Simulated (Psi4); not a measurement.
# GaSiH7O (SMILES [SiH3][OH+][GaH3-]): BLYP/6-31G(d) (spherical functions)

What is the vertical ionisation energy of GaSiH7O at BLYP/6-31G* (spherical functions)? 

Program for the calculation: Psi4 1.11.

7 further runs of the same task are left out: 5 that didn't finish, 2 set aside as unsound or not needed. Runs told in other sessions of the task aren't counted.

## (1) The molecule

GaSiH7O: 10 atoms, total charge 0, spin state singlet. SMILES: `[SiH3][OH+][GaH3-]`. The coordinates come from a PBE0-D4/def2-TZVP relaxation.

Bond lengths: Si1–O2 1.685 Å, O2–Ga3 2.176 Å, Si1–H4 1.485 Å, Si1–H5 1.480 Å, Si1–H6 1.475 Å, O2–H7 0.960 Å, Ga3–H8 1.571 Å, Ga3–H9 1.583 Å, Ga3–H10 1.578 Å. Some angles: Si1–O2–Ga3 118.1°, Si1–O2–H7 117.7°, Ga3–O2–H7 112.1°, O2–Si1–H4 106.7°, O2–Si1–H5 110.5°, O2–Si1–H6 105.9°, O2–Ga3–H8 100.1°, O2–Ga3–H9 92.2°, O2–Ga3–H10 95.6°, H4–Si1–H5 110.0°.

## (2) The energy at BLYP/6-31G(d) (spherical functions)

gah7osi.inp reads:

```
memory 2200 mb

molecule {
  Si    -0.484700     0.680100    -1.289300
  O     -0.772200    -0.233700     0.097500
  Ga     0.882100    -0.551000     1.475200
  H     -1.767100     0.740000    -2.035000
  H      0.556000     0.040700    -2.124900
  H     -0.069600     2.013200    -0.814500
  H     -1.323900    -1.014800     0.010100
  H      0.306600     0.146600     2.760300
  H      1.885600     0.253500     0.552600
  H      0.870300    -2.125600     1.370900
  symmetry c1
  no_reorient
  no_com
}

set globals {
  puream               true
  e_convergence        1e-09
  d_convergence        1e-08
  scf_type             pk
  dft_radial_points    99
  dft_spherical_points 590
}

e, wfn = energy("blyp/6-31G*", return_wfn=True)
oeprop(wfn, "MAYER_INDICES", "LOWDIN_CHARGES", "DIPOLE", title="BLYP")
print_variables()
```

The run is started by

```sh
$ psi4 -i gah7osi.inp -o gah7osi.out -n 1
```

gah7osi.out, cut to the lines that bear on the results:

```text
[...]
  Running in c1 symmetry.
[...]
  Nuclear repulsion =  256.165787413938176
[...]
  Multiplicity = 1
[...]
  Nalpha       = 30
  Nbeta        = 30
[...]
    Number of basis functions: 78
[...]
   @RKS iter   1: -2291.21658082886051   -1.22880e+00   3.99890e-02 ADIIS/DIIS
[...]
   @RKS iter  13: -2293.50213866717286   -7.27596e-12   3.33637e-09 DIIS
[...]
    Orbital Energies [Eh]
    ---------------------
    Doubly Occupied:
       1A   -371.020373     2A    -65.520288     3A    -45.348372
       4A    -40.206283     5A    -40.203414     6A    -40.203301
       7A    -18.850441     8A     -5.251257     9A     -5.101155
      10A     -3.584810    11A     -3.576536    12A     -3.576192
      13A     -3.522183    14A     -3.518523    15A     -3.518049
      16A     -0.963724    17A     -0.703547    18A     -0.699068
      19A     -0.698611    20A     -0.695947    21A     -0.695757
      22A     -0.549625    23A     -0.464725    24A     -0.414405
      25A     -0.363642    26A     -0.340442    27A     -0.317892
      28A     -0.295292    29A     -0.236958    30A     -0.232321
[...]
  @RKS Final Energy: -2293.50213866717286
   => Energetics <=
    Nuclear Repulsion Energy =            256.1657874139381761
    One-Electron Energy =               -3702.2456622197341858
    Two-Electron Energy =                1259.7103145401597430
    DFT Exchange-Correlation Energy =    -107.1325784015367475
    Empirical Dispersion Energy =           0.0000000000000000
    VV10 Nonlocal Energy =                  0.0000000000000000
    Total Energy =                      -2293.5021386671728578
[...]
 Multipole Moments:
 ------------------------------------------------------------------------------------
     Multipole            Electronic (a.u.)      Nuclear  (a.u.)        Total (a.u.)
 ------------------------------------------------------------------------------------
 L = 1.  Multiply by 2.5417464519 to convert [e a0] to [Debye]
 Dipole X            :        -29.0306053           28.0427798           -0.9878255
 Dipole Y            :         17.7134578          -17.7173163           -0.0038584
 Dipole Z            :        -54.3769061           53.2534271           -1.1234790
 Magnitude           :                                                    1.4960010
[...]
```

It took 11 s on 1 thread of AMD EPYC 9R45 (Zen 5), shared host; peak memory 1.3 GiB.

## (3) The doublet cation: energy and forces at UBLYP/6-31G(d) (spherical functions)

job.inp reads:

```
memory 2.2 GB

molecule {
  1 2
  Si
  O 1 1.685497
  Ga 2 2.176108 1 118.05296
  H 1 1.484657 2 106.72622 3 -179.80058
  H 1 1.479904 4 109.95331 2 119.88182
  H 1 1.474754 5 111.98742 4 -124.69543
  H 2 0.960275 1 117.65245 6 159.7671
  H 3 1.57141 2 100.05588 7 -100.06767
  H 3 1.582853 8 118.89619 2 98.21709
  H 3 1.578095 8 119.62106 9 159.35152
  symmetry c1
  no_reorient
  no_com
}

set globals {
  reference               uks
  puream                  true
  e_convergence           1e-09
  d_convergence           1e-06
  scf_type                pk
  dft_radial_points       99
  dft_spherical_points    590
  maxiter                 100
  soscf                   true
  soscf_start_convergence 0.001
}

result, w = gradient('blyp/6-31G*', return_wfn=True)
oeprop(w, 'LOWDIN_CHARGES', 'DIPOLE', 'MAYER_INDICES', title='BLYP')
print_variables()
```

The run is started by

```sh
$ psi4 job.inp job.out -n 1
```

job.out, cut to the lines that bear on the results:

```text
[...]
  Running in c1 symmetry.
[...]
  Nuclear repulsion =  256.165784262817851
[...]
  Multiplicity = 2
[...]
  Nalpha       = 30
  Nbeta        = 29
[...]
    Number of basis functions: 78
[...]
   @UKS iter   1: -2290.83632545027967   -8.48550e-01   3.98106e-02 DIIS/ADIIS
[...]
   @UKS iter  51: -2293.15101968800855   -6.53017e-10   2.87100e-07 SOKS, nmicro=conv
[...]
   @S^2 Observed:                7.572751757E-01
[...]
  @UKS Final Energy: -2293.15101968800855
   => Energetics <=
    Nuclear Repulsion Energy =            256.1657842628178514
    One-Electron Energy =               -3688.7074595829999453
    Two-Electron Energy =                1246.2183656670317760
    DFT Exchange-Correlation Energy =    -106.8277100348582849
    Empirical Dispersion Energy =           0.0000000000000000
    VV10 Nonlocal Energy =                  0.0000000000000000
    Total Energy =                      -2293.1510196880085459
  UHF NO Occupations:
  HONO-2 :   28  A 1.9998486
  HONO-1 :   29  A 1.9966876
[...]
  -Total Gradient:
     Atom            X                  Y                   Z
    ------   -----------------  -----------------  -----------------
       1       -0.004346579779    -0.007194903373     0.039382323991
       2       -0.005775108065     0.021923819907    -0.021876989577
       3       -0.004279497348    -0.013168585005    -0.003681371327
       4        0.000227388425    -0.002502015096    -0.000279002458
       5        0.003826738575     0.002869230899    -0.002061367277
       6       -0.002974157860     0.002943304921    -0.002245341977
       7        0.010724586722    -0.020152041635    -0.012880130543
       8       -0.019810353499     0.000107360076    -0.008191435895
       9        0.009107082868     0.009919460537     0.007531227677
      10        0.013318554278     0.005251804626     0.004288481738
[...]
```

It took 4.8 min on 1 thread of AMD EPYC 9R45 (Zen 5), shared host; peak memory 1.3 GiB.

## (4) Outcome

Level: BLYP/6-31G* (spherical functions).

| quantity | value |
| --- | --- |
| singlet GaSiH7O: total energy | -2293.50214 Eh |
| singlet GaSiH7O: dipole moment | 3.80 D |
| singlet GaSiH7O: HOMO energy | -6.32 eV |
| singlet GaSiH7O: LUMO energy | -1.41 eV |
| singlet GaSiH7O: HOMO–LUMO gap | 4.92 eV |
| doublet cation: total energy | -2293.15102 Eh |
| doublet cation: HOMO energy (highest over α and β) | -12.58 eV |
| doublet cation: LUMO energy (lowest over α and β) | -12.46 eV |
| doublet cation: ⟨S²⟩ | 0.757 |
| doublet cation: largest force on an atom | 2.071 eV/Å |
| vertical ionisation energy (to the doublet cation) | 9.554 eV |

**Reading.** The vertical ionisation energy comes to 9.55 eV (922 kJ/mol). −ε(HOMO) before ionisation, 6.32 eV, is 3.23 eV below this ionisation energy.
